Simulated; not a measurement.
# Cd3SeS2: a closer look at a trial structure

The task, for Cd3SeS2: compute bands, density of states and charges, tighten the relaxation and test it by its phonons.

Method: DFT PBE, scalar-relativistic, plane waves, PAW.

## 1. Starting point

Symmetry: P3m1, No. 156, trigonal system. The conventional cell has a = 4.257 Å, b = 4.257 Å, c = 20.824 Å, α = 90.00°, β = 90.00°, γ = 120.00°. Cd (site symmetry 3m) has 1 S at 2.57 Å and 3 Se at 2.65 Å in its first shell of neighbours. Cd (site symmetry 3m) has 4 S at 2.57 to 2.58 Å in its first shell of neighbours. Cd (site symmetry 3m) is surrounded by 4 S at 2.57 to 2.59 Å. Cd (site symmetry 3m) is surrounded by 3 S at 2.58 Å and 1 Se at 2.69 Å. Cd (site symmetry 3m) is surrounded by 3 S at 2.59 Å and 1 Se at 2.68 Å. Se (site symmetry 3m) has 4 Cd at 2.65 to 2.69 Å in its first shell of neighbours. Se (site symmetry 3m) is surrounded by 4 Cd at 2.65 to 2.68 Å. Only part of the 12 independent sites is listed.

As a file:

```
Cd Se S
1.0
     4.25682    0.00000    0.00000
    -2.12841    3.68651    0.00000
     0.00000    0.00000   20.82390
Cd Se S
6 2 4
Direct
  0.66667 0.33333 0.00702
  0.66667 0.33333 0.33078
  0.66667 0.33333 0.66901
  0.00000 0.00000 0.16880
  0.00000 0.00000 0.49279
  0.00000 0.00000 0.83082
  0.00000 0.00000 0.62174
  0.00000 0.00000 0.95976
  0.66667 0.33333 0.13030
  0.66667 0.33333 0.45434
  0.66667 0.33333 0.79230
  0.00000 0.00000 0.29234
```

It is the end of an earlier relaxation with the same method, from a generated guess; it is a trial structure. At a tolerance of 0.02 Å it has space group P3m1 (No. 156); it has 27.23 Å³/atom, an uncorrected energy of -0.64 eV/atom over the elements.

## 2. Static run: bands, density of states and charges

File input.yaml:

```yaml
crystal:
  lattice:
    - [4.2568203967, 0.0, 0.0]
    - [-2.1284101983, 3.6865146029, 0.0]
    - [0.0, 0.0, 20.8238974]
  atoms:
    - { symbol: Cd, position: [0.6666666667, 0.3333333333, 0.007024] }
    - { symbol: Cd, position: [0.6666666667, 0.3333333333, 0.330783] }
    - { symbol: Cd, position: [0.6666666667, 0.3333333333, 0.66901] }
    - { symbol: Cd, position: [0.0, 0.0, 0.168797] }
    - { symbol: Cd, position: [0.0, 0.0, 0.492792] }
    - { symbol: Cd, position: [0.0, 0.0, 0.830818] }
    - { symbol: Se, position: [0.0, 0.0, 0.621738] }
    - { symbol: Se, position: [0.0, 0.0, 0.959756] }
    - { symbol: S, position: [0.6666666667, 0.3333333333, 0.130303] }
    - { symbol: S, position: [0.6666666667, 0.3333333333, 0.454341] }
    - { symbol: S, position: [0.6666666667, 0.3333333333, 0.792299] }
    - { symbol: S, position: [0.0, 0.0, 0.292338] }
basis:
  ecutwfc: 420
kpoints:
  mp_grid: { grid: [6, 6, 2] }
  band_path:
    path:
      - [[0.0, 0.0, 0.0], [0.5, 0.0, 0.0], [0.33333333, 0.33333333, 0.0], [0.0, 0.0, 0.0], [0.0, 0.0, 0.5], [0.5, 0.0, 0.5], [0.33333333, 0.33333333, 0.5], [0.0, 0.0, 0.5]]
      - [[0.5, 0.0, 0.5], [0.5, 0.0, 0.0]]
      - [[0.33333333, 0.33333333, 0.5], [0.33333333, 0.33333333, 0.0]]
    npoints: 10
hamiltonian:
  xc: pbe
scf:
  occupations: { method: gaussian, width: 0.02 }
  n_extra_bands: 30
output:
  forces: true
  stress: true
  eigenvalues: true
  populations: true
  dos: { projected: true, de: 0.02, nscf_kmesh: { grid: [9, 9, 3] } }
  bader: false
  write_density: true
  write_potential: true
  elf: true
  volumetric_format: npy
```

Command:

```console
$ dft run input.yaml --threads 4 --pin off --max-ram 8192MiB --backend cpu --events-out ev --progress --plain --runs-dir out
```

Log:

```text
Warning: RAYON_NUM_THREADS=4 ignored (pool sized by the plan → 4); use --threads N
scf.n_extra_bands = 30 over 88 filled bands (N_el = 176.0): the run solves 118 bands
Engine: dft, aarch64-unknown-linux-gnu
Pseudopotentials: kind: paw
Pseudopotential: Cd, paw, valence charge 20, recommended cutoff 420 eV (normal), Cd.paw
Pseudopotential: Se, paw, valence charge 16, recommended cutoff 420 eV (normal), Se.paw
Pseudopotential: S, paw, valence charge 6, recommended cutoff 420 eV (normal), S.paw
Functional definition: PBE
  parameter kappa = 0.804
  parameter beta = 0.06672455060314922
  exchange = pbe_x(kappa = kappa, mu = beta*pi^2/3)
  correlation = pbe_c(beta = beta)
Crystal: 12 atoms, lattice volume = 326.786 Å³
Basis set: ecut = 420 eV, 6351 PW (Γ), exchange–correlation on 60×60×288 points (8 copies of the dense FFT grid, shifted against one another)
Bands: 118, of which v1, the nominal top of the filled ones, is band 88 counted from 1 (87 counted from 0)
Symmetry: 6 space group operations
Space group: P3m1 (ITA 156), of the structure as read, at distance tolerance 6.9e-5 Å
k-points: 14 of 72 (time reversal used)
Non-local potential: Cd, projectors of the file, l = 0: 3, l = 1: 2, l = 2: 2, l = 3: 1
Non-local potential: Se, projectors of the file, l = 0: 2, l = 1: 2, l = 2: 3, l = 3: 1
Non-local potential: S, projectors of the file, l = 0: 2, l = 1: 2, l = 2: 2
PAW form: soft (Blöchl's): semilocal exchange-correlation on the pseudo side does not see the compensation charge
PAW one-centre angular grid: Cd, 590 points (default); XC on 64 Gauss nodes
PAW one-centre angular grid: Se, 590 points (default); XC on 64 Gauss nodes
PAW one-centre angular grid: S, 110 points (default); XC on 64 Gauss nodes
Initial density: superposition of atomic densities (neutral atoms: chi_scale 0, normalization atom), corrected by the library's trained network
Initial wavefunctions: pseudopotential atomic-orbital guess
Functional: x = pbe(κ = 0.804, μ = 0.2195149727645171), c = pbe(β = 0.06672455060314922)
SCF iter   1: F=—  HF=-64080.821510 eV  |F-HF|=—  |Δ(HF+E_count)|=         —  Δρ=7.26e-4  dr2=3.88e-3  ethr=1.77e-3  ⟨swp⟩=6.1  Hψ=6286  notcnv=0  defer=77
preconditioner: auto → Resta (q_TF=auto, 2.461 Å⁻¹)  ε∞=3.8  [insulator: Δε(μ)=0.693 eV  Ē_g=12.857 eV  σ=0.020 eV  W_gap=1.00  n_scr=82 (ndim 8)  ℏωp=21.3 eV  f_vac=0.169  D(μ)=0.00/eV (n_scr^D=0)  ε∞_Penn≈3.8]
SCF iter   2: F=—  HF=-64080.824785 eV  |F-HF|=—  |Δ(HF+E_count)|=   3.28e-3  Δρ=3.89e-4  dr2=8.41e-4  ethr=2.20e-6  ⟨swp⟩=2.0  Hψ=2677  notcnv=0  defer=269
SCF iter   3: F=—  HF=-64080.824916 eV  |F-HF|=—  |Δ(HF+E_count)|=   1.30e-4  Δρ=1.47e-4  dr2=7.57e-5  ethr=4.78e-7  ⟨swp⟩=2.0  Hψ=2212  notcnv=0  defer=269
SCF iter   4: F=—  HF=-64080.824609 eV  |F-HF|=—  |Δ(HF+E_count)|=   3.07e-4  Δρ=6.54e-5  dr2=1.73e-5  ethr=4.30e-8  ⟨swp⟩=2.0  Hψ=2063  notcnv=0  defer=269
SCF iter   5: F=—  HF=-64080.824632 eV  |F-HF|=—  |Δ(HF+E_count)|=   2.35e-5  Δρ=1.94e-5  dr2=2.10e-6  ethr=9.82e-9  ⟨swp⟩=2.0  Hψ=2075  notcnv=0  defer=269
SCF iter   6: F=—  HF=-64080.824634 eV  |F-HF|=—  |Δ(HF+E_count)|=   1.47e-6  Δρ=7.12e-6  dr2=2.11e-7  ethr=1.19e-9  ⟨swp⟩=2.0  Hψ=2217  notcnv=0  defer=269
SCF iter   7: F=-64080.824634 eV  HF=-64080.824634 eV  |F-HF|=3.81e-8  |Δ(HF+E_count)|=   3.09e-7  Δρ=2.61e-6  dr2=3.61e-8  ethr=5.68e-11  ⟨swp⟩=15.5  Hψ=12229  notcnv=0
SCF 1 converged in 7 iterations: F = -64080.824634 eV  dr2 = 3.61e-8
NSCF: frozen V_eff on 93 k-points
NSCF: frozen V_eff on 31 k-points
SCF converged after 7 iterations
Free energy (F): -64080.824634 eV
Harris-Foulkes:  -64080.824634 eV  (|F-HF|=3.81e-8)
Internal energy: -64080.824634 eV  (E = F + TS)
E sigma→0 (E₀):  -64080.824634 eV
Fermi energy:    6.966215 eV
--- Per-component energies (eV) ---
  E_band       = -3907.054408
  E_kinetic    = 3688.935291
  E_local      = -30502.713873  (includes V_loc(G=0)·N_el)
  E_nonlocal   = -875.563901
  E_hartree    = 14239.916288
  E_xc         = -1654.606700
  E_vxc        = -1872.108086  (∫ρ·V_xc dr)
  E_paw        = -30725.389736  (= ΣΔE_a)
  E_vpaw       = -2825.457183  (= ΣTr[D̂ρ^β])
  E_aug_tail   = -0.001154  (compensation charges beyond the density's cutoff)
  E_ewald      = -18251.400849
  E_smearing   = -0.000000  (= −TS)
  E_closure    = -0.000000  (closes the sum)
  Σ components = -64080.824634   (vs F -64080.824634, Δ=0.00e0)
--- Forces (eV/Å), atoms counted from 1 ---
  atom   1  Cd     0.00000000     0.00000000    -0.00322162
  atom   2  Cd     0.00000000    -0.00000000    -0.00274706
  atom   3  Cd     0.00000000     0.00000000    -0.00301733
  atom   4  Cd     0.00000000     0.00000000    -0.00286369
  atom   5  Cd     0.00000000     0.00000000    -0.00407734
  atom   6  Cd    -0.00000000    -0.00000000    -0.00404911
  atom   7  Se    -0.00000000    -0.00000000     0.00333754
  atom   8  Se     0.00000000    -0.00000000     0.00370347
  atom   9  S     -0.00000000     0.00000000     0.00226576
  atom  10  S     -0.00000000     0.00000000     0.00435418
  atom  11  S      0.00000000    -0.00000000     0.00358888
  atom  12  S      0.00000000     0.00000000     0.00277980
  max |Σ_I F_I| component: 5.35e-5 eV/Å
--- Stress (GPa, compression-positive) ---
       -0.002939      -0.000000       0.000000
       -0.000000      -0.002939      -0.000000
        0.000000      -0.000000       0.016004
  P = ⅓ Tr σ = 0.0034 GPa (0.034 kbar)
--- Band table (eV; the first three rows and the last of 14) ---
  k-point 0: bands = ["-94.9551", "-94.9492", "-94.9222", "-94.9167", "-94.8606", "-94.8295", "-56.0350", "-56.0212", "-56.0212", "-56.0209", "-56.0206", "-56.0206", "-56.0021", "-55.9883", "-55.9883", "-55.9882", "-55.9881", "-55.9881", "-55.9348", "-55.9348", "-55.9220", "-55.9037", "-55.9037", "-55.8909", "-39.8779", "-39.8725", "-39.8725", "-39.8606", "-39.8606", "-39.8463", "-39.8409", "-39.8409", "-39.8290", "-39.8290", "-5.7344", "-5.6408", "-5.6304", "-5.4583", "-5.4423", "-5.3523", "-1.2243", "-1.2243", "-1.2091", "-1.2091", "-1.2030", "-1.1927", "-1.1927", "-1.1596", "-1.1596", "-1.1272", "-1.1021", "-1.0866", "-1.0866", "-1.0553", "-1.0553", "-0.8777", "-0.8777", "-0.8655", "-0.8655", "-0.8416", "-0.8416", "-0.8175", "-0.8056", "-0.8056", "-0.7905", "-0.7725", "-0.7725", "-0.7436", "-0.7436", "-0.5041", "2.3283", "3.1558", "3.2085", "4.8541", "4.9184", "5.6080", "5.6080", "5.7913", "5.7913", "5.8301", "5.8301", "6.1072", "6.1072", "6.3569", "6.5179", "6.5179", "6.6108", "6.6108", "7.3213", "8.5476", "8.5867", "8.8833", "9.1249", "9.1939", "12.2389", "12.3929", "12.6700", "12.6700", "12.8121", "12.8121", "12.8464", "12.8464", "12.9336", "13.0143", "13.0821", "13.3076", "13.3076", "13.3877", "13.3877", "13.7709", "13.7709", "13.9398", "16.0756", "16.0756", "16.4688", "16.6591", "16.7062", "16.8176"]
  k-point 1: bands = ["-94.9551", "-94.9492", "-94.9222", "-94.9167", "-94.8606", "-94.8295", "-56.0350", "-56.0212", "-56.0212", "-56.0209", "-56.0206", "-56.0206", "-56.0021", "-55.9883", "-55.9883", "-55.9882", "-55.9881", "-55.9881", "-55.9348", "-55.9348", "-55.9220", "-55.9037", "-55.9037", "-55.8909", "-39.8779", "-39.8725", "-39.8725", "-39.8606", "-39.8606", "-39.8463", "-39.8409", "-39.8409", "-39.8290", "-39.8290", "-5.7204", "-5.6924", "-5.5544", "-5.5303", "-5.3974", "-5.3635", "-1.2243", "-1.2243", "-1.2092", "-1.2092", "-1.1965", "-1.1925", "-1.1925", "-1.1639", "-1.1597", "-1.1597", "-1.0865", "-1.0865", "-1.0554", "-1.0554", "-1.0227", "-0.9587", "-0.8767", "-0.8767", "-0.8673", "-0.8673", "-0.8406", "-0.8406", "-0.8060", "-0.8060", "-0.7724", "-0.7724", "-0.7436", "-0.7436", "-0.6139", "-0.5910", "2.5459", "2.5936", "3.9351", "4.0521", "5.6125", "5.6125", "5.7392", "5.7572", "5.7572", "5.8103", "5.8690", "5.8690", "6.0950", "6.0950", "6.5261", "6.5261", "6.6056", "6.6056", "7.8530", "7.8800", "8.8630", "8.9055", "9.1110", "9.1987", "12.2300", "12.5583", "12.6274", "12.6794", "12.6794", "12.7438", "12.7438", "12.8729", "12.9826", "12.9826", "13.1088", "13.1088", "13.6051", "13.6110", "13.6110", "13.6670", "13.6670", "13.6821", "16.2396", "16.2396", "16.3245", "16.3245", "16.4639", "16.4955"]
  k-point 2: bands = ["-94.9551", "-94.9492", "-94.9222", "-94.9167", "-94.8606", "-94.8295", "-56.0350", "-56.0212", "-56.0212", "-56.0209", "-56.0207", "-56.0206", "-56.0021", "-55.9884", "-55.9883", "-55.9882", "-55.9882", "-55.9882", "-55.9349", "-55.9348", "-55.9220", "-55.9038", "-55.9037", "-55.8909", "-39.8779", "-39.8725", "-39.8725", "-39.8606", "-39.8605", "-39.8462", "-39.8409", "-39.8409", "-39.8290", "-39.8289", "-5.6530", "-5.5687", "-5.5593", "-5.4094", "-5.3949", "-5.3165", "-1.1916", "-1.1894", "-1.1729", "-1.1718", "-1.1551", "-1.1547", "-1.1492", "-1.1214", "-1.1171", "-1.0962", "-1.0663", "-1.0518", "-1.0357", "-1.0206", "-1.0088", "-0.8973", "-0.8895", "-0.8758", "-0.8634", "-0.8580", "-0.8497", "-0.8397", "-0.8066", "-0.8015", "-0.7821", "-0.7689", "-0.7401", "-0.7006", "-0.6760", "-0.4531", "2.4897", "3.1839", "3.2177", "4.4122", "4.4332", "4.7475", "5.0147", "5.1842", "5.2925", "5.3318", "5.5364", "5.5833", "5.7867", "5.8803", "5.9107", "6.1890", "6.2832", "6.4064", "8.4924", "9.2161", "9.2447", "9.6970", "9.9725", "10.0306", "11.8461", "11.9257", "12.0179", "12.0798", "12.1470", "12.9127", "12.9736", "13.0262", "13.1066", "13.2149", "13.2710", "13.5565", "13.6361", "13.7076", "13.7556", "13.8042", "13.9095", "14.3110", "14.9871", "15.8518", "15.9383", "15.9829", "16.5552", "16.6264"]
  k-point 13: bands = ["-94.9551", "-94.9492", "-94.9222", "-94.9167", "-94.8606", "-94.8295", "-56.0350", "-56.0214", "-56.0213", "-56.0209", "-56.0208", "-56.0208", "-56.0020", "-55.9885", "-55.9885", "-55.9884", "-55.9883", "-55.9882", "-55.9350", "-55.9350", "-55.9220", "-55.9039", "-55.9039", "-55.8909", "-39.8778", "-39.8726", "-39.8725", "-39.8605", "-39.8605", "-39.8462", "-39.8409", "-39.8409", "-39.8289", "-39.8289", "-5.3033", "-5.2964", "-5.2771", "-5.2710", "-5.2634", "-5.2433", "-1.1418", "-1.1139", "-1.0726", "-1.0576", "-1.0478", "-1.0402", "-1.0073", "-1.0063", "-0.9993", "-0.9883", "-0.9604", "-0.9351", "-0.8823", "-0.8790", "-0.8736", "-0.8727", "-0.8642", "-0.8582", "-0.8491", "-0.8230", "-0.8222", "-0.7927", "-0.7910", "-0.7632", "-0.3993", "-0.3881", "-0.3880", "-0.3767", "-0.3738", "-0.3649", "2.5462", "2.6272", "2.7426", "2.7891", "2.8654", "2.9415", "3.5844", "3.7184", "4.0739", "4.3108", "4.7839", "4.8045", "4.8448", "4.8671", "4.8840", "5.0413", "5.3118", "5.5058", "10.4721", "10.5013", "10.9184", "10.9888", "11.0285", "11.1424", "11.2087", "11.2723", "12.2750", "12.4115", "12.5456", "12.8066", "13.0334", "13.0748", "13.2807", "13.4165", "13.4177", "13.5797", "14.9778", "15.0795", "15.1031", "15.2342", "15.4430", "15.4468", "15.5099", "15.6724", "15.7078", "15.7568", "16.5480", "16.6451"]
--- Löwdin populations: 12 sites ---
  site symbol       q [e]
     0     Cd     18.7671
     1     Cd     18.7428
     2     Cd     18.7673
     3     Cd     18.7424
     4     Cd     18.7496
     5     Cd     18.7499
     6     Se     17.0417
     7     Se     17.0414
     8      S      7.0689
     9      S      7.0666
    10      S      7.0639
    11      S      7.0718
  spilling = 0.006401 (of n_electrons = 176.000000)
```

It took 1.9 min on 4 threads of Arm Neoverse V2, shared host; peak memory 2.4 GiB.

Per atom:

```csv
atom,Löwdin electrons
Cd1,18.77
Cd2,18.74
Cd3,18.77
Cd4,18.74
Cd5,18.75
Cd6,18.75
Se7,17.04
Se8,17.04
S9,7.07
S10,7.07
S11,7.06
S12,7.07
```

The Löwdin counts miss 1.13 of the 176 electrons, which the atomic orbitals do not span, so they are no charges.

bands.tsv at the labelled points (eV, zero at the valence-band top; the bands nearest the gap):

| point | band 85 | band 86 | band 87 | band 88 | band 89 | band 90 | band 91 | band 92 |
| --- | --- | --- | --- | --- | --- | --- | --- | --- |
| Γ | -0.09 | -0.09 | 0.00 | 0.00 | 0.71 | 1.94 | 1.98 | 2.27 |
| M | -1.22 | -1.14 | -0.94 | -0.76 | 2.84 | 2.85 | 3.22 | 3.40 |
| K | -1.48 | -1.44 | -1.35 | -1.22 | 3.99 | 4.04 | 4.10 | 4.17 |
| Γ | -0.09 | -0.09 | 0.00 | 0.00 | 0.71 | 1.94 | 1.98 | 2.27 |
| A | -0.09 | -0.09 | -0.01 | -0.01 | 1.24 | 1.27 | 2.25 | 2.29 |
| L | -1.27 | -1.23 | -0.90 | -0.78 | 2.99 | 3.01 | 3.07 | 3.10 |
| H | -1.73 | -1.57 | -1.30 | -1.10 | 3.86 | 3.89 | 4.31 | 4.38 |
| A | -0.09 | -0.09 | -0.01 | -0.01 | 1.24 | 1.27 | 2.25 | 2.29 |
| L | -1.27 | -1.23 | -0.90 | -0.78 | 2.99 | 3.01 | 3.07 | 3.10 |
| M | -1.22 | -1.14 | -0.94 | -0.76 | 2.84 | 2.85 | 3.22 | 3.40 |
| H | -1.73 | -1.57 | -1.30 | -1.10 | 3.86 | 3.89 | 4.31 | 4.38 |
| K | -1.48 | -1.44 | -1.35 | -1.22 | 3.99 | 4.04 | 4.10 | 4.17 |

Highest filled and lowest empty level along the path:

```
distance (1/Å)  highest filled (eV)  lowest empty (eV)
          0.00                 0.00               0.71
          0.34                -0.28               2.14
          0.68                -0.69               2.86
          0.95                -0.86               2.94
          1.15                -1.13               3.55
          1.34                -1.22               3.99
          1.74                -0.90               3.31
          2.13                -0.12               1.46
          2.36                 0.00               0.74
          2.42                 0.00               0.96
          2.48                -0.01               1.24
          2.82                -0.29               2.30
          3.16                -0.71               2.94
          3.43                -0.89               3.11
          3.63                -1.14               3.65
          3.82                -1.10               3.86
          4.22                -0.86               3.27
          4.61                -0.12               1.76
          4.82                -0.78               2.98
          4.88                -0.77               2.89
          4.94                -0.76               2.84
          4.99                -1.11               3.87
          5.05                -1.17               3.93
          5.11                -1.22               3.99
```

States per cell in windows of 1 eV, from dos.tsv and pdos.tsv (zero at the valence-band top):

```
from  to  total  Cd 5s  Cd 4d  Se 4p  S 3p
  -7  -6   1.65   0.01   1.49   0.00  0.01
  -6  -5   0.00   0.00   0.00   0.00  0.00
  -5  -4   1.98   0.62   0.04   0.22  1.05
  -4  -3   7.90   2.26   0.30   1.64  3.31
  -3  -2   6.37   0.43   0.27   1.29  4.01
  -2  -1  13.99   0.18   0.65   3.74  8.80
  -1   0   5.76   0.02   0.31   2.87  2.37
   0   1   0.01   0.00   0.00   0.00  0.00
   1   2   0.26   0.15   0.00   0.02  0.04
   2   3   2.11   1.10   0.01   0.15  0.37
   3   4   7.83   3.53   0.01   0.63  1.24
   4   5   3.66   0.95   0.01   0.24  0.42
   5   6   9.60   0.77   0.02   0.27  0.47
```

Below -7 eV lie 138 or so more states.

Density in a lattice plane of the grid's cell (edges 4.26 and 20.82 Å, at 0.000 of the third edge), which holds Cd and Se and S.

Ten even steps from ' ' (0.02 e/Å³) to '@' (31.09 e/Å³):
```
@@          
            
==          
..          
            
            
..          
::          
            
##..      ..
            
            
            
            
            
..          
==          
            
            
            
```
Columns run along the first of these edges and rows up along the second, over one cell in 6 and 20 even steps from the bottom left corner. Atoms in the plane (fractional): Cd at (1.00, 0.17), Cd at (1.00, 0.49), Cd at (1.00, 0.83), Se at (1.00, 0.62), Se at (1.00, 0.96), S at (1.00, 0.29).

ELF in the same plane.

Ten even steps from ' ' (0.01) to '@' (0.88):
```
..%%++  ++%%
**++..  ..++
##==..::..==
++::==##==::
    ::==::  
--::......::
##%%--..--%%
++%%++  ++%%
::::      ::
@@==..==..==
--..==##==..
    ..::..  
##++......++
  @@==..==@@
@@%%::  ::%%
++::..  ..::
##----##----
....--**--..
..    ..    
%%%%::..::%%
```
Columns run along the first of these edges and rows up along the second, over one cell in 6 and 20 even steps from the bottom left corner. Atoms in the plane (fractional): Cd at (1.00, 0.17), Cd at (1.00, 0.49), Cd at (1.00, 0.83), Se at (1.00, 0.62), Se at (1.00, 0.96), S at (1.00, 0.29).

Both are smooth fields of the valence electrons: close to the nuclei they are not physical.

Maxima of ELF outside the ion cores: 0.89 in the shell around S, 0.8 Å from S; 0.82 in the shell around Se, 0.9 Å from Se; 0.81 on the Se–Cd line, 0.9 Å from Se.

## 3. A run with other settings

Changes to input.yaml since step 2:

```diff
@@ -22,8 +22,2 @@
   mp_grid: { grid: [6, 6, 2] }
-  band_path:
-    path:
-      - [[0.0, 0.0, 0.0], [0.5, 0.0, 0.0], [0.33333333, 0.33333333, 0.0], [0.0, 0.0, 0.0], [0.0, 0.0, 0.5], [0.5, 0.0, 0.5], [0.33333333, 0.33333333, 0.5], [0.0, 0.0, 0.5]]
-      - [[0.5, 0.0, 0.5], [0.5, 0.0, 0.0]]
-      - [[0.33333333, 0.33333333, 0.5], [0.33333333, 0.33333333, 0.0]]
-    npoints: 10
 hamiltonian:
@@ -31,14 +25,7 @@
 scf:
-  occupations: { method: gaussian, width: 0.02 }
-  n_extra_bands: 30
+  occupations: { method: fixed }
+  max_iter: 50
 output:
   forces: true
+  eigenvalues: true
   stress: true
-  eigenvalues: true
-  populations: true
-  dos: { projected: true, de: 0.02, nscf_kmesh: { grid: [9, 9, 3] } }
-  bader: false
-  write_density: true
-  write_potential: true
-  elf: true
-  volumetric_format: npy
```

Command:

```console
$ dft run input.yaml --threads 4 --pin off --max-ram 8192MiB --backend cpu --events-out ev --progress --plain --runs-dir out
```

Log, cut to the lines that bear on the results:

```text
Warning: RAYON_NUM_THREADS=4 ignored (pool sized by the plan → 4); use --threads N
[...]
[... 5 set-up lines as earlier in the session ...]
[...]
Crystal: 12 atoms, lattice volume = 326.786 Å³
[...]
  atom   5  Cd     0.00000000    -0.00000000    -0.00409342
  atom   6  Cd     0.00000000    -0.00000000    -0.00403538
  atom   7  Se     0.00000000    -0.00000000     0.00332708
  atom   8  Se     0.00000000    -0.00000000     0.00370495
[...]
--- Stress (GPa, compression-positive) ---
       -0.002965      -0.000000       0.000000
       -0.000000      -0.002965      -0.000000
        0.000000      -0.000000       0.015978
  P = ⅓ Tr σ = 0.0033 GPa (0.033 kbar)
--- Band table (eV; the first three rows and the last of 14) ---
[...]
```

It took 9.3 s on 4 threads of Arm Neoverse V2, shared host; peak memory 1.1 GiB.

(Part 1 of 4 ends here.)
